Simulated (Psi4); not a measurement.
**BNH2Cl2 (BCl2(NH2)) at M06-2X/6-311+G(d,p)**

What is the vertical ionisation energy of BNH2Cl2 (BCl2(NH2)) at M06-2X/6-311+G**? 

Program for the calculation: Psi4 1.11.

1 further run of the same task is left out (set aside as unsound or not needed).

## (1) Starting point

BNH2Cl2 has 6 atoms, charge 0, and is taken as a singlet. SMILES: `NB(Cl)Cl`. The shape is that of a GFN2-xTB optimisation.

Bond lengths: B1–Cl2 1.734 Å, B1–Cl3 1.733 Å, B1–N4 1.386 Å, N4–H5 1.006 Å, N4–H6 1.006 Å. Angles: Cl2–B1–Cl3 120.4°, Cl2–B1–N4 119.7°, Cl3–B1–N4 119.8°, B1–N4–H5 123.3°, B1–N4–H6 123.0°, H5–N4–H6 113.7°.

## (2) The energy at M06-2X/6-311+G(d,p)

Contents of job.in:

```
memory 1600 MB

molecule m {
  0 1
  B      0.292890     0.511460     0.004020
  Cl     1.965580     0.537960     0.461330
  Cl    -0.517930     1.975810    -0.445570
  N     -0.398200    -0.689810    -0.003320
  H     -1.366870    -0.767900    -0.264590
  H      0.024530    -1.567520     0.248130
  units angstrom
  symmetry c1
  no_reorient
  no_com
}

set globals {
  puream               true
  e_convergence        1e-09
  d_convergence        1e-08
  scf_type             pk
  dft_radial_points    99
  dft_spherical_points 590
}

e, wfn = energy('m06-2x/6-311+G**', return_wfn=True)
oeprop(wfn, 'DIPOLE', 'MULLIKEN_CHARGES', 'QUADRUPOLE')
print_variables()
```

Started as:

```
$ psi4 job.in job.out -n 1
```

job.out:

```text
[...]
  Running in c1 symmetry.
[...]
  Nuclear repulsion =  184.008206029430141
[...]
  Multiplicity = 1
[...]
  Nalpha       = 24
  Nbeta        = 24
[...]
    Number of basis functions: 116
[...]
   @RKS iter   1: -1001.11840800746984   -1.06682e-01   6.29092e-03 DIIS/ADIIS
[...]
   @RKS iter  11: -1001.33047171929343   -3.18323e-12   4.19270e-09 DIIS
[...]
    Orbital Energies [Eh]
    ---------------------
    Doubly Occupied:
       1A   -102.669328     2A   -102.669168     3A    -14.767597
       4A     -9.814453     5A     -9.814274     6A     -7.537990
       7A     -7.537812     8A     -7.534012     9A     -7.533834
      10A     -7.533291    11A     -7.533115    12A     -7.140690
      13A     -1.016992    14A     -0.947378    15A     -0.924975
      16A     -0.627653    17A     -0.613093    18A     -0.530784
      19A     -0.472400    20A     -0.460955    21A     -0.404819
      22A     -0.391470    23A     -0.377076    24A     -0.366012
[...]
  @RKS Final Energy: -1001.33047171929343
   => Energetics <=
    Nuclear Repulsion Energy =            184.0082060294301414
    One-Electron Energy =               -1745.9727693880772676
    Two-Electron Energy =                 593.0449423012298666
    DFT Exchange-Correlation Energy =     -32.4108506618761112
    Empirical Dispersion Energy =           0.0000000000000000
    VV10 Nonlocal Energy =                  0.0000000000000000
    Total Energy =                      -1001.3304717192934277
[...]
 Multipole Moments:
 ------------------------------------------------------------------------------------
     Multipole            Electronic (a.u.)      Nuclear  (a.u.)        Total (a.u.)
 ------------------------------------------------------------------------------------
 L = 1.  Multiply by 2.5417464519 to convert [e a0] to [Debye]
 Dipole X            :        -42.0240129           41.4695863           -0.5544266
 Dipole Y            :        -73.0100478           72.0501549           -0.9598929
 Dipole Z            :         -0.4779818            0.4692568           -0.0087250
 Magnitude           :                                                    1.1085393
 L = 2.  Multiply by 1.3450342976 to convert [e a0^2] to [Debye ang]
 Quadrupole XX       :       -291.1332755          263.0005560          -28.1327196
 Quadrupole XY       :        -14.8453036           15.2205162            0.3752127
[...]
  Mulliken Charges: (a.u.)
   Center  Symbol    Alpha    Beta     Spin     Total
       1     B     2.46045  2.46045  0.00000  0.07911
       2    CL     8.52534  8.52534  0.00000 -0.05069
       3    CL     8.52503  8.52503  0.00000 -0.05006
       4     N     3.76875  3.76875  0.00000 -0.53750
       5     H     0.36014  0.36014  0.00000  0.27971
       6     H     0.36028  0.36028  0.00000  0.27943
   Total alpha = 24.00000, Total beta = 24.00000, Total charge =  0.00000
  Variable Map:
  ----------------------------------------------------------------------------
[...]
```

It took 38 s on 1 thread of Intel Xeon Platinum 8375C at 2.90GHz (Ice Lake), shared host; peak memory 0.69 GiB.

## (3) The doublet cation: energy and forces at UM06-2X/6-311+G(d,p)

Contents of job.in:

```
memory 1.6 GB

molecule m {
  1 2
  B      0.55348188     0.96651932     0.00759670
  Cl     3.71440788     1.01659707     0.87178735
  Cl    -0.97874585     3.73373977    -0.84200527
  N     -0.75248894    -1.30355198    -0.00627389
  H     -2.58300995    -1.45112069    -0.50000264
  H      0.04635498    -2.96218349     0.46889774
  units au
  symmetry c1
  no_reorient
  no_com
}

set {
  basis 6-311+G**
  reference uks
  puream true
  e_convergence 1e-09
  d_convergence 1e-08
  scf_type pk
  dft_radial_points 99
  dft_spherical_points 590
  maxiter 200
}

gradient("m06-2x")
print_variables()
```

Started as:

```
$ psi4 -n 1 job.in job.out
```

job.out, shortened:

```text
[...]
  Running in c1 symmetry.
[...]
  Nuclear repulsion =  184.008206136055946
[...]
  Multiplicity = 2
[...]
  Nalpha       = 24
  Nbeta        = 23
[...]
    Number of basis functions: 116
[...]
   @UKS iter   1: -1000.70288183564253    3.08844e-01   6.07991e-03 ADIIS/DIIS
[...]
   @UKS iter  18: -1000.90534020331359   -1.71667e-11   9.87710e-09 DIIS
[...]
   @S^2 Observed:                7.565862938E-01
[...]
  @UKS Final Energy: -1000.90534020331359
   => Energetics <=
    Nuclear Repulsion Energy =            184.0082061360559464
    One-Electron Energy =               -1733.3784281497119082
    Two-Electron Energy =                 580.6981680834385315
    DFT Exchange-Correlation Energy =     -32.2332862730960059
    Empirical Dispersion Energy =           0.0000000000000000
    VV10 Nonlocal Energy =                  0.0000000000000000
    Total Energy =                      -1000.9053402033135853
[...]
 Multipole Moments:
 ------------------------------------------------------------------------------------
     Multipole            Electronic (a.u.)      Nuclear  (a.u.)        Total (a.u.)
 ------------------------------------------------------------------------------------
 L = 1.  Multiply by 2.5417464519 to convert [e a0] to [Debye]
 Dipole X            :        -40.9690391           41.4695864            0.5005473
 Dipole Y            :        -71.1846441           72.0501548            0.8655107
 Dipole Z            :         -0.4651034            0.4692567            0.0041534
 Magnitude           :                                                    0.9998368
[...]
  -Total Gradient:
     Atom            X                  Y                   Z
    ------   -----------------  -----------------  -----------------
       1        0.035208666095     0.061431785273     0.000388415406
       2       -0.016212879934    -0.020077125908    -0.001485058269
       3       -0.009104775865    -0.024289293091     0.001234199186
       4       -0.013784919721    -0.023927742544    -0.000047986572
       5        0.006193013178     0.000828735275     0.001449588030
       6       -0.002300634960     0.006036915732    -0.001536714380
[...]
```

Run time: 95 s. Hardware: 1 thread of Intel Xeon Platinum 8375C at 2.90GHz (Ice Lake), shared host; peak memory 0.7 GiB.

## (4) What came out

At M06-2X/6-311+G**:

| quantity | value |
| --- | --- |
| singlet BNH2Cl2: total energy | -1001.33047 Eh |
| singlet BNH2Cl2: dipole moment | 2.82 D |
| singlet BNH2Cl2: HOMO energy | -9.96 eV |
| singlet BNH2Cl2: LUMO energy | -0.14 eV |
| singlet BNH2Cl2: HOMO–LUMO gap | 9.82 eV |
| doublet cation: total energy | -1000.90534 Eh |
| doublet cation: HOMO energy (highest over α and β) | -15.67 eV |
| doublet cation: LUMO energy (lowest over α and β) | -12.97 eV |
| doublet cation: ⟨S²⟩ | 0.757 |
| doublet cation: largest force on an atom | 3.641 eV/Å |
| vertical ionisation energy (to the doublet cation) | 11.568 eV |

Removing an electron at fixed nuclei costs 11.57 eV (1116 kJ/mol). The negative HOMO energy of the first species, 9.96 eV, lies 1.61 eV below that difference.
